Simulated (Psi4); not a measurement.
# CsNa (NaCs) at CCSD/def2-TZVPPD (core potential), part 2 of 2

Psi4 1.11.

## Step 3: The doublet cation

csna_ase.py

```python
import numpy as np
from ase.calculators.psi4 import Psi4
from ase import Atoms

mol = Atoms(['Na', 'Cs'], positions=[
    [0.000000, 0.000000, -0.259290],
    [0.000000, 0.000000, 3.645610],
])
calc = Psi4(atoms=mol, method='ccsd', basis='def2-TZVPPD', memory='2200MB', num_threads=1, charge=1, multiplicity=2, label='csna', reference='uhf')
calc.psi4.set_options({'puream': True, 'e_convergence': 1e-09, 'd_convergence': 1e-08, 'scf_type': 'pk', 'num_frozen_docc': 1, 'maxiter': 100})
mol.calc = calc

print(f'energy: {mol.get_potential_energy():.6f} eV')
```

The run is started by

```console
$ python csna_ase.py
```

csna.dat:

```text
=> Loading Basis Set <=

    Name: DEF2-TZVPPD
    Role: ORBITAL
    Keyword: BASIS

    !!!  WARNING: ECP capability is in beta. Please check occupations closely.  !!!

         ---------------------------------------------------------
                                   SCF
                              UHF Reference
                        1 Threads,   2098 MiB Core
         ---------------------------------------------------------

  ==> Geometry <==

    Molecular point group: c1
    Full point group: C_inf_v

    Geometry (in Angstrom), charge = 1, multiplicity = 2:

       Center              X                  Y                   Z               Mass
    ------------   -----------------  -----------------  -----------------  -----------------
         NA           0.000000000000     0.000000000000    -3.329046876643    22.989769282000
         CS           0.000000000000     0.000000000000     0.575853123357   132.905451961000

  Running in c1 symmetry.

  Rotational constants: A = ************  B =      0.05641  C =      0.05641 [cm^-1]
  Rotational constants: A = ************  B =   1691.03563  C =   1691.03563 [MHz]
  Nuclear repulsion =   13.416103832705064

  Charge       = 1
  Multiplicity = 2
  Electrons    = 19
  Nalpha       = 10
  Nbeta        = 9

  ==> Algorithm <==

  SCF Algorithm Type is PK.
  DIIS enabled.
  MOM disabled.
  Fractional occupation disabled.
  Guess Type is SAD.
  Energy threshold   = 1.00e-09
  Density threshold  = 1.00e-08
  Integral threshold = 1.00e-12

  ==> Primary Basis <==

  Basis Set: DEF2-TZVPPD
    Blend: DEF2-TZVPPD
    Number of shells: 26
    Number of basis functions: 74
    Number of Cartesian functions: 83
    Spherical Harmonics?: true
    Max angular momentum: 3

  Core potential: DEF2-TZVPPD
    Number of shells: 4
    Number of ECP primitives: 10
    Number of ECP core electrons: 46
    Max angular momentum: 3

  ==> Integral Setup <==

  Using in-core PK algorithm.
   Calculation information:
      Number of atoms:                   2
      Number of AO shells:              26
      Number of primitives:             44
      Number of atomic orbitals:        83
      Number of basis functions:        74

      Integral cutoff                 1.00e-12
      Number of threads:                 1

  Performing in-core PK
  Using 7703400 doubles for integral storage.
  We computed 59863 shell quartets total.
  Whereas there are 61776 unique shell quartets.

  ==> DiskJK: Disk-Based J/K Matrices <==

    J tasked:                  Yes
    K tasked:                  Yes
    wK tasked:                  No
    Memory [MiB]:             1573
    Schwarz Cutoff:          1E-12

  Minimum eigenvalue in the overlap matrix is 1.6461590540E-03.
  Reciprocal condition number of the overlap matrix is 3.8366560655E-04.
    Using symmetric orthogonalization.

  ==> Pre-Iterations <==

  SCF Guess: Superposition of Atomic Densities via on-the-fly atomic UHF (no occupation information).

   -------------------------
    Irrep   Nso     Nmo
   -------------------------
     A         74      74
   -------------------------
    Total      74      74
   -------------------------

  ==> Iterations <==

                        Total Energy        Delta E     RMS |[F,P]|

   @UHF iter SAD:  -181.14694463705391   -1.81147e+02   0.00000e+00
   @UHF iter   1:  -181.54127091807786   -3.94326e-01   1.50114e-03 ADIIS/DIIS
   @UHF iter   2:  -181.57132807513179   -3.00572e-02   5.29780e-04 ADIIS/DIIS
   @UHF iter   3:  -181.57997566445900   -8.64759e-03   3.08936e-04 ADIIS/DIIS
   @UHF iter   4:  -181.58418875450278   -4.21309e-03   8.71368e-05 DIIS
   @UHF iter   5:  -181.58448003264607   -2.91278e-04   3.29567e-05 DIIS
   @UHF iter   6:  -181.58451145387224   -3.14212e-05   1.19909e-05 DIIS
   @UHF iter   7:  -181.58451685937553   -5.40550e-06   4.17808e-06 DIIS
   @UHF iter   8:  -181.58451745248394   -5.93108e-07   1.37835e-06 DIIS
   @UHF iter   9:  -181.58451752230599   -6.98221e-08   5.50693e-07 DIIS
   @UHF iter  10:  -181.58451752605018   -3.74419e-09   1.47700e-07 DIIS
   @UHF iter  11:  -181.58451752641753   -3.67351e-10   3.27600e-08 DIIS
   @UHF iter  12:  -181.58451752643083   -1.33014e-11   7.61588e-09 DIIS
  Energy and wave function converged.

  ==> Post-Iterations <==

   @Spin Contamination Metric:   1.967781612E-04
   @S^2 Expected:                7.500000000E-01
   @S^2 Observed:                7.501967782E-01
   @S   Expected:                5.000000000E-01
   @S   Observed:                5.000000000E-01

    Orbital Energies [Eh]
    ---------------------

    Alpha Occupied:

       1A    -40.613348     2A     -2.936134     3A     -1.655508
       4A     -1.654554     5A     -1.654554     6A     -1.467302
       7A     -0.831305     8A     -0.829862     9A     -0.829862
      10A     -0.324358

    Alpha Virtual:

      11A     -0.105322    12A     -0.091766    13A     -0.091766
      14A     -0.071734    15A     -0.063843    16A     -0.063843
      17A     -0.061991    18A     -0.053085    19A     -0.053085
      20A     -0.037626    21A     -0.037626    22A     -0.033225
      23A     -0.031216    24A     -0.020122    25A     -0.020122
      26A     -0.014229    27A      0.005288    28A      0.005968
      29A      0.005968    30A      0.008062    31A      0.008062
      32A      0.021644    33A      0.021644    34A      0.037799
      35A      0.061201    36A      0.141339    37A      0.141339
      38A      0.152907    39A      0.152907    40A      0.172312
      41A      0.191164    42A      0.191164    43A      0.250709
      44A      0.343669    45A      0.343669    46A      0.361399
      47A      0.361399    48A      0.370675    49A      0.466163
      50A      0.466163    51A      0.491349    52A      0.553510
      53A      1.090462    54A      1.090462    55A      1.096194
      56A      1.096194    57A      1.110414    58A      1.120372
      59A      1.120372    60A      1.121848    61A      1.121848
      62A      1.137974    63A      1.137974    64A      1.176236
      65A      1.348353    66A      1.348353    67A      1.405166
      68A      3.812948    69A      6.042109    70A      6.042109
      71A      6.050364    72A      6.050364    73A      6.070648
      74A     19.888830

    Beta Occupied:

       1A    -40.610735     2A     -2.929076     3A     -1.652457
       4A     -1.652457     5A     -1.652176     6A     -1.464950
       7A     -0.828839     8A     -0.828839     9A     -0.826531

    Beta Virtual:

      10A     -0.115165    11A     -0.090030    12A     -0.075036
      13A     -0.075036    14A     -0.060220    15A     -0.057247
      16A     -0.057247    17A     -0.051366    18A     -0.051366
      19A     -0.047522    20A     -0.033188    21A     -0.033188
      22A     -0.030642    23A     -0.025627    24A     -0.011020
      25A     -0.011020    26A      0.001200    27A      0.007270
      28A      0.007270    29A      0.008283    30A      0.009237
      31A      0.009237    32A      0.027830    33A      0.027830
      34A      0.046375    35A      0.079308    36A      0.164465
      37A      0.164465    38A      0.171300    39A      0.171300
      40A      0.196285    41A      0.207938    42A      0.207938
      43A      0.267492    44A      0.344538    45A      0.344538
      46A      0.363381    47A      0.363381    48A      0.374041
      49A      0.468223    50A      0.468223    51A      0.493968
      52A      0.563360    53A      1.097267    54A      1.097267
      55A      1.101591    56A      1.101591    57A      1.114178
      58A      1.120791    59A      1.120791    60A      1.122322
      61A      1.122322    62A      1.141143    63A      1.141143
      64A      1.180817    65A      1.356314    66A      1.356314
      67A      1.414002    68A      3.824554    69A      6.043757
      70A      6.043757    71A      6.052347    72A      6.052347
      73A      6.072714    74A     19.889132

    Final Occupation by Irrep:
              A
    DOCC [     9 ]
    SOCC [     1 ]
    NA   [    10 ]
    NB   [     9 ]

  @UHF Final Energy:  -181.58451752643083

   => Energetics <=

    Nuclear Repulsion Energy =             13.4161038327050637
    One-Electron Energy =                -284.7583980470640768
    Two-Electron Energy =                  89.7577766879281995
    Total Energy =                       -181.5845175264308295

  UHF NO Occupations:
  HONO-2 :    8  A 1.9999880
  HONO-1 :    9  A 1.9999374
  HONO-0 :   10  A 1.0000000
  LUNO+0 :   11  A 0.0000626
  LUNO+1 :   12  A 0.0000120
  LUNO+2 :   13  A 0.0000120
  LUNO+3 :   14  A 0.0000058

Computation Completed

Properties will be evaluated at   0.000000,   0.000000,   0.000000 [a0]

Properties computed using the SCF density matrix

 Multipole Moments:

 ------------------------------------------------------------------------------------
     Multipole            Electronic (a.u.)      Nuclear  (a.u.)        Total (a.u.)
 ------------------------------------------------------------------------------------

 L = 1.  Multiply by 2.5417464519 to convert [e a0] to [Debye]
 Dipole X            :          0.0000001            0.0000000            0.0000001
 Dipole Y            :          0.0000000            0.0000000            0.0000000
 Dipole Z            :         58.5443485          -59.4070132           -0.8626647
 Magnitude           :                                                    0.8626647

 ------------------------------------------------------------------------------------

	total time  =          2 seconds =       0.03 minutes
 MINTS: Wrapper to libmints.

   Calculation information:
      Number of threads:                 1
      Number of atoms:                   2
      Number of AO shells:              26
      Number of SO shells:              26
      Number of primitives:             44
      Number of atomic orbitals:        83
      Number of basis functions:        74

      Number of irreps:                  1
      Integral cutoff                 1.00e-12
      Number of functions per irrep: [  74 ]

 OEINTS: Overlap, kinetic, potential, dipole, and quadrupole integrals
         stored in file 35.

      Computing two-electron integrals...done
      Computed 773671 non-zero two-electron integrals.
        Stored in file 33.

	Wfn Parameters:
	--------------------
	Wavefunction         = CCSD
	Number of irreps     = 1
	Number of MOs        = 74
	Number of active MOs = 73
	AO-Basis             = NONE
	Semicanonical        = false
	Reference            = UHF
	Print Level          = 1

	IRREP	# MOs	# FZDC	# DOCC	# SOCC	# VIRT	# FZVR
	-----	-----	------	------	------	------	------
	 A	   74	    1	    8	    1	    64	    0
	Transforming integrals...
	IWL integrals will be deleted.
	(OO|OO)...
	Presorting SO-basis two-electron integrals.
	Sorting File: SO Ints (nn|nn) nbuckets = 1
	Constructing frozen core operators
	Starting AA/AB first half-transformation.
	Sorting AA/AB half-transformed integrals.
	Starting BB first half-transformation.
	Sorting BB half-transformed integrals.
	First half integral transformation complete.
	Starting AA second half-transformation.
	Starting AB second half-transformation.
	Starting BB second half-transformation.
	Two-electron integral transformation complete.
	(OO|OV)...
	Starting AA second half-transformation.
	Starting AB second half-transformation.
	Starting BB second half-transformation.
	Two-electron integral transformation complete.
	(OO|VV)...
	Starting AA second half-transformation.
	Starting AB second half-transformation.
	Starting BB second half-transformation.
	Two-electron integral transformation complete.
	(OV|OO)...
	Starting AA/AB first half-transformation.
	Sorting AA/AB half-transformed integrals.
	Starting BB first half-transformation.
	Sorting BB half-transformed integrals.
	First half integral transformation complete.
	Starting AA second half-transformation.
	Starting AB second half-transformation.
	Starting BB second half-transformation.
	Two-electron integral transformation complete.
	(OV|OV)...
	Starting AA second half-transformation.
	Starting AB second half-transformation.
	Starting BB second half-transformation.
	Two-electron integral transformation complete.
	(OV|VV)...
	Starting AA second half-transformation.
	Starting AB second half-transformation.
	Starting BB second half-transformation.
	Two-electron integral transformation complete.
	(VV|OO)...
	Starting AA/AB first half-transformation.
	Sorting AA/AB half-transformed integrals.
	Starting BB first half-transformation.
	Sorting BB half-transformed integrals.
	First half integral transformation complete.
	Starting AA second half-transformation.
	Starting AB second half-transformation.
	Starting BB second half-transformation.
	Two-electron integral transformation complete.
	(VV|OV)...
	Starting AA second half-transformation.
	Starting AB second half-transformation.
	Starting BB second half-transformation.
	Two-electron integral transformation complete.
	(VV|VV)...
	Starting AA second half-transformation.
	Starting AB second half-transformation.
	Starting BB second half-transformation.
	Two-electron integral transformation complete.
	Frozen core energy     =   -116.65983380648201

	Size of irrep 0 of <AB|CD> integrals:      4.064 (MW) /     32.514 (MB)
	Total:                                     4.064 (MW) /     32.514 (MB)

	Size of irrep 0 of <ab|cd> integrals:      4.326 (MW) /     34.611 (MB)
	Total:                                     4.326 (MW) /     34.611 (MB)

	Size of irrep 0 of <Ab|Cd> integrals:     17.306 (MW) /    138.445 (MB)
	Total:                                    17.306 (MW) /    138.445 (MB)

	Size of irrep 0 of <IA|BC> integrals:      2.359 (MW) /     18.874 (MB)
	Total:                                     2.359 (MW) /     18.874 (MB)

	Size of irrep 0 of <ia|bc> integrals:      2.197 (MW) /     17.576 (MB)
	Total:                                     2.197 (MW) /     17.576 (MB)

	Size of irrep 0 of <Ia|Bc> integrals:      2.434 (MW) /     19.469 (MB)
	Total:                                     2.434 (MW) /     19.469 (MB)

	Size of irrep 0 of <iA|bC> integrals:      2.130 (MW) /     17.039 (MB)
	Total:                                     2.130 (MW) /     17.039 (MB)

	Size of irrep 0 of tIjAb amplitudes:       0.300 (MW) /      2.396 (MB)
	Total:                                     0.300 (MW) /      2.396 (MB)

	Nuclear Rep. energy          =     13.41610383270506
	SCF energy                   =   -181.58451752643083
	One-electron energy          =   -132.66281240928464
	Two-electron (AA) energy     =     12.11666414878789
	Two-electron (BB) energy     =     10.31756855615715
	Two-electron (AB) energy     =     31.88779215168512
	Two-electron energy          =     54.32202485663016
	Reference energy             =   -181.58451752643143

	total time  =         14 seconds =       0.23 minutes
            **************************
            *                        *
            *        CCENERGY        *
            *                        *
            **************************

    Nuclear Rep. energy (wfn)     =   13.416103832705064
    SCF energy          (wfn)     = -181.584517526430830
    Reference energy    (file100) = -181.584517526431426

    Input parameters:
    -----------------
    Wave function   =     CCSD
    Reference wfn   =     UHF
    Brueckner       =     No
    Memory (Mbytes) =     2200.0
    Maxiter         =    100
    R_Convergence   =     1.0e-07
    E_Convergence   =     1.0e-09
    Restart         =     Yes
    DIIS            =     Yes
    AO Basis        =     NONE
    ABCD            =     NEW
    Cache Level     =     2
    Cache Type      =     LRU
    Print Level     =     1
    Num. of threads =     1
    # Amps to Print =     10
    Print MP2 Amps? =     No
    Analyze T2 Amps =     No
    Print Pair Ener =     No
    Local CC        =     No
    SCS-MP2         =     False
    SCSN-MP2        =     False
    SCS-CCSD        =     False

MP2 correlation energy -0.2984284051481227
                Solving CC Amplitude Equations
                ------------------------------
  Iter             Energy              RMS        T1Diag      D1Diag    New D1Diag    D2Diag
  ----     ---------------------    ---------   ----------  ----------  ----------   --------
     0        -0.298428405148123    0.000e+00    0.000000    0.000000    0.000000    0.000000
     1        -0.312397398766350    4.176e-02    0.007054    0.000000    0.000000    0.000000
     2        -0.316932602797044    1.063e-02    0.008284    0.000000    0.000000    0.000000
     3        -0.317253868001692    4.427e-03    0.009393    0.000000    0.000000    0.000000
     4        -0.317142804719128    1.965e-03    0.010016    0.000000    0.000000    0.000000
     5        -0.317127373070759    7.025e-04    0.010228    0.000000    0.000000    0.000000
     6        -0.317130364253180    2.448e-04    0.010280    0.000000    0.000000    0.000000
     7        -0.317130715678815    7.498e-05    0.010285    0.000000    0.000000    0.000000
     8        -0.317130471761958    2.195e-05    0.010286    0.000000    0.000000    0.000000
     9        -0.317130291913735    6.678e-06    0.010286    0.000000    0.000000    0.000000
    10        -0.317130367008600    2.642e-06    0.010286    0.000000    0.000000    0.000000
    11        -0.317130374641859    8.335e-07    0.010286    0.000000    0.000000    0.000000
    12        -0.317130388764910    3.026e-07    0.010286    0.000000    0.000000    0.000000
    13        -0.317130391665623    1.080e-07    0.010286    0.000000    0.000000    0.000000
    14        -0.317130390932795    3.243e-08    0.010286    0.000000    0.000000    0.000000
    15        -0.317130390702339    1.114e-08    0.010286    0.000000    0.000000    0.000000

    Iterations converged.

    Largest TIA Amplitudes:
              8   0        -0.0251007340
              8  12         0.0115919695
              8  11        -0.0104800467
              8  23         0.0094784471
              2  54        -0.0062566784
              3  55        -0.0062566784
              1  56         0.0057793321
              1  29        -0.0057442812
              2  26        -0.0055282582
              3  25        -0.0055282582

    Largest Tia Amplitudes:
              1  27        -0.0063205507
              2  26        -0.0063205507
              1  56        -0.0060949305
              2  55        -0.0060949305
              3  30        -0.0059001192
              3  57         0.0057377716
              5  39        -0.0037209039
              6  40        -0.0037209039
              3  16        -0.0028000688
              1  15        -0.0026132603

    Largest TIJAB Amplitudes:
      7   6  34  33         0.0226221802
      6   5  37  35        -0.0172278651
      7   5  37  36        -0.0172278651
      7   6  33  20        -0.0157207107
      7   6  34  19        -0.0157207107
      3   2  55  54        -0.0153626135
      2   1  56  54        -0.0146899022
      3   1  56  55        -0.0146899022
      7   6  20  19        -0.0121978483
      3   2  59  58         0.0113069213

    Largest Tijab Amplitudes:
      6   5  35  34        -0.0225627996
      7   5  38  36         0.0173172827
      7   6  38  37         0.0173172827
      6   5  34  21         0.0158668918
      6   5  35  20        -0.0158668918
      2   1  56  55         0.0153994467
      3   1  57  56         0.0143581174
      3   2  57  55         0.0143581174
      6   5  21  20        -0.0124259510
      2   1  60  59        -0.0113265756

    Largest TIjAb Amplitudes:
      5   7  37  38         0.0277099558
      2   2  54  55        -0.0252246242
      3   1  55  56        -0.0252246242
      6   5  33  34        -0.0247512636
      6   5  34  35         0.0247512636
      7   6  33  34        -0.0247512636
      7   6  34  35         0.0247512636
      1   3  56  57        -0.0240058431
      5   7  35  36         0.0227797579
      5   7  36  37         0.0227797579

    SCF energy       (wfn)                    = -181.584517526430830
    Reference energy (file100)                = -181.584517526431426

    Opposite-spin MP2 correlation energy      =   -0.217816196899237
    Same-spin MP2 correlation energy          =   -0.080612208248886
    Singles MP2 correlation energy            =   -0.000000000000000
    MP2 correlation energy                    =   -0.298428405148123
      * MP2 total energy                      = -181.882945931579542

    Opposite-spin CCSD correlation energy     =   -0.238226673442066
    Same-spin CCSD correlation energy         =   -0.078903717260272
    Singles CCSD correlation energy           =   -0.000000000000000
    CCSD correlation energy                   =   -0.317130390702339
      * CCSD total energy                     = -181.901647917133772
```

On the terminal:

```text
energy: -4949.795960 eV
```

It took 1.9 min on 1 thread of Intel Xeon at 2.50GHz (Skylake/Cascade Lake), shared host; peak memory 0.52 GiB.

## Step 4: Outcome

This closing draws on all 2 parts.

At CCSD/def2-TZVPPD (core potential), 1 core orbital frozen:

| quantity | value |
| --- | --- |
| singlet CsNa: total energy | -182.05027 Eh |
| singlet CsNa: HOMO energy (Hartree–Fock orbitals) | -3.68 eV |
| singlet CsNa: LUMO energy (Hartree–Fock orbitals) | -0.07 eV |
| singlet CsNa: HOMO–LUMO gap (Hartree–Fock orbitals) | 3.62 eV |
| singlet CsNa: correlation energy (1 core orbital frozen) | -346.4 mEh |
| singlet CsNa: T1 diagnostic | 0.016 |
| doublet cation: total energy | -181.90165 Eh |
| doublet cation: HOMO energy (Hartree–Fock orbitals) (highest over α and β) | -8.83 eV |
| doublet cation: LUMO energy (Hartree–Fock orbitals) (lowest over α and β) | -3.13 eV |
| doublet cation: correlation energy (1 core orbital frozen) | -317.1 mEh |
| doublet cation: ⟨S²⟩ of the reference determinant | 0.750 |
| doublet cation: T1 diagnostic | 0.010 |
| vertical ionisation energy (to the doublet cation) | 4.044 eV |

In words: Removing an electron at fixed nuclei costs 4.04 eV (390 kJ/mol).
